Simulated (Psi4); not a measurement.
# PBE/def2-TZVP (Coulomb fitting set, core potential, sweep point 1) run of CdCl2 (SMILES [Cl][Cd][Cl])

Aim: the vertical ionisation energy of CdCl2 at PBE/def2-TZVP (Coulomb fitting set, core potential, sweep point 1), from 2 runs. 

The results are computed with Psi4 1.11.

2 further runs of the same task are left out: 2 that didn't finish.

**1. The molecule**

CdCl2 has 3 atoms, charge 0, and is taken as a singlet. As SMILES, `[Cl][Cd][Cl]`. Geometry: relaxed at PBE0-D4/def2-TZVP.

Bond lengths: Cl1–Cd2 2.264 Å, Cd2–Cl3 2.264 Å. Angles: Cl1–Cd2–Cl3 180.0°.

**2. The energy at PBE/def2-TZVP (Coulomb fitting set, core potential, sweep point 1)**

File calc.inp:

```
memory 1.6 GB

molecule {
  Cl     1.527900     1.329000     0.973500
  Cd    -0.003800    -0.021400    -0.004500
  Cl    -1.535000    -1.372500    -0.982300
  symmetry c1
}

set {
  basis                def2-TZVP
  puream               true
  scf_type             df
  dft_radial_points    99
  dft_spherical_points 590
  df_basis_scf         def2-universal-jfit
}

energy("pbe")
```

Launch:

```console
$ psi4 -n 1 calc.inp calc.out
```

calc.out:

```text
[...]
    !!!  WARNING: ECP capability is in beta. Please check occupations closely.  !!!
[...]
  Running in c1 symmetry.
[...]
  Nuclear repulsion =  192.706338876009568
[...]
  Multiplicity = 1
[...]
  Nalpha       = 27
  Nbeta        = 27
[...]
    Number of basis functions: 114
[...]
   @DF-RKS iter   1: -1087.78763564223732   -5.91560e-01   5.17773e-03 DIIS/ADIIS
[...]
   @DF-RKS iter   8: -1087.91646515776074   -4.72312e-08   1.31920e-07 DIIS
[...]
    Orbital Energies [Eh]
    ---------------------
    Doubly Occupied:
       1A   -100.652841     2A   -100.652836     3A     -9.166471
       4A     -9.166455     5A     -6.987356     6A     -6.987342
       7A     -6.980925     8A     -6.980925     9A     -6.980923
      10A     -6.980923    11A     -4.049623    12A     -2.598783
      13A     -2.598783    14A     -2.598197    15A     -0.744314
      16A     -0.728519    17A     -0.524214    18A     -0.519594
      19A     -0.519594    20A     -0.513535    21A     -0.513535
      22A     -0.347876    23A     -0.327430    24A     -0.291363
      25A     -0.291363    26A     -0.276580    27A     -0.276580
[...]
  @DF-RKS Final Energy: -1087.91646515776074
   => Energetics <=
    Nuclear Repulsion Energy =            192.7063388760095677
    One-Electron Energy =               -1952.2460074532032195
    Two-Electron Energy =                 743.2324557429458309
    DFT Exchange-Correlation Energy =     -71.6092523235129050
    Empirical Dispersion Energy =           0.0000000000000000
    VV10 Nonlocal Energy =                  0.0000000000000000
    Total Energy =                      -1087.9164651577607401
[...]
 Multipole Moments:
 ------------------------------------------------------------------------------------
     Multipole            Electronic (a.u.)      Nuclear  (a.u.)        Total (a.u.)
 ------------------------------------------------------------------------------------
 L = 1.  Multiply by 2.5417464519 to convert [e a0] to [Debye]
 Dipole X            :         -0.0071241            0.0067984           -0.0003257
 Dipole Y            :          0.0093517           -0.0089379            0.0004138
 Dipole Z            :         -0.0000000            0.0000000           -0.0000000
 Magnitude           :                                                    0.0005266
[...]
```

Run time: 5.4 s. Hardware: 1 thread of Intel Xeon Platinum 8488C (Sapphire Rapids), shared host; peak memory 0.59 GiB.

**3. The doublet cation**

File calc.inp:

```
memory 1600 MB

molecule mol {
  1 2
  Cl     1.527900     1.329000     0.973500
  Cd    -0.003800    -0.021400    -0.004500
  Cl    -1.535000    -1.372500    -0.982300
  symmetry c1
}

set {
  basis                def2-TZVP
  reference            uks
  puream               true
  scf_type             df
  dft_radial_points    99
  dft_spherical_points 590
  df_basis_scf         def2-universal-jfit
  maxiter              150
}

E, wfn = energy("pbe", return_wfn=True)
print_variables()
```

Launch:

```console
$ psi4 -i calc.inp -o calc.out -n 1
```

calc.out:

```text
[...]
    !!!  WARNING: ECP capability is in beta. Please check occupations closely.  !!!
[...]
  Running in c1 symmetry.
[...]
  Nuclear repulsion =  192.706338876009568
[...]
  Multiplicity = 2
[...]
  Nalpha       = 27
  Nbeta        = 26
[...]
    Number of basis functions: 114
[...]
   @DF-UKS iter   1: -1087.48545534508594   -2.89380e-01   3.57368e-03 DIIS/ADIIS
[...]
   @DF-UKS iter  17: -1087.52751280775101   -3.10092e-09   2.68966e-07 DIIS
[...]
   @S^2 Observed:                7.526236012E-01
[...]
    Orbital Energies [Eh]
    ---------------------
    Alpha Occupied:
       1A   -100.917271     2A   -100.917264     3A     -9.428417
       4A     -9.428400     5A     -7.250912     6A     -7.250906
       7A     -7.246747     8A     -7.246731     9A     -7.239936
      10A     -7.239931    11A     -4.276884    12A     -2.826960
      13A     -2.826727    14A     -2.823502    15A     -0.996397
      16A     -0.982482    17A     -0.754633    18A     -0.749198
      19A     -0.745206    20A     -0.737090    21A     -0.737066
      22A     -0.574633    23A     -0.564475    24A     -0.550555
      25A     -0.537641    26A     -0.524469    27A     -0.511234
    Alpha Virtual:
[...]
  @DF-UKS Final Energy: -1087.52751280775101
   => Energetics <=
    Nuclear Repulsion Energy =            192.7063388760095677
    One-Electron Energy =               -1939.1062606855746253
    Two-Electron Energy =                 730.1676281833166513
    DFT Exchange-Correlation Energy =     -71.2952191815026595
    Empirical Dispersion Energy =           0.0000000000000000
    VV10 Nonlocal Energy =                  0.0000000000000000
    Total Energy =                      -1087.5275128077510089
[...]
 Multipole Moments:
 ------------------------------------------------------------------------------------
     Multipole            Electronic (a.u.)      Nuclear  (a.u.)        Total (a.u.)
 ------------------------------------------------------------------------------------
 L = 1.  Multiply by 2.5417464519 to convert [e a0] to [Debye]
 Dipole X            :         -0.0062853            0.0067984            0.0005131
 Dipole Y            :          0.0095949           -0.0089379            0.0006570
 Dipole Z            :          0.0000009            0.0000000            0.0000009
 Magnitude           :                                                    0.0008336
[...]
```

It took 12 s on 1 thread of Intel Xeon Platinum 8488C (Sapphire Rapids), shared host; peak memory 0.59 GiB.

**4. Summary of results**

At PBE/def2-TZVP (Coulomb fitting set, core potential, sweep point 1):

| quantity | value |
| --- | --- |
| singlet CdCl2: total energy | -1087.91647 Eh |
| singlet CdCl2: dipole moment | 0.00 D |
| singlet CdCl2: HOMO energy | -7.53 eV |
| singlet CdCl2: LUMO energy | -3.08 eV |
| singlet CdCl2: HOMO–LUMO gap | 4.45 eV |
| doublet cation: total energy | -1087.52751 Eh |
| doublet cation: HOMO energy (highest over α and β) | -13.72 eV |
| doublet cation: LUMO energy (lowest over α and β) | -13.66 eV |
| doublet cation: ⟨S²⟩ | 0.753 |
| vertical ionisation energy (to the doublet cation) | 10.584 eV |

The vertical ionisation energy comes to 10.58 eV (244 kcal/mol). The negative HOMO energy of the first species, 7.53 eV, lies 3.06 eV below that difference.
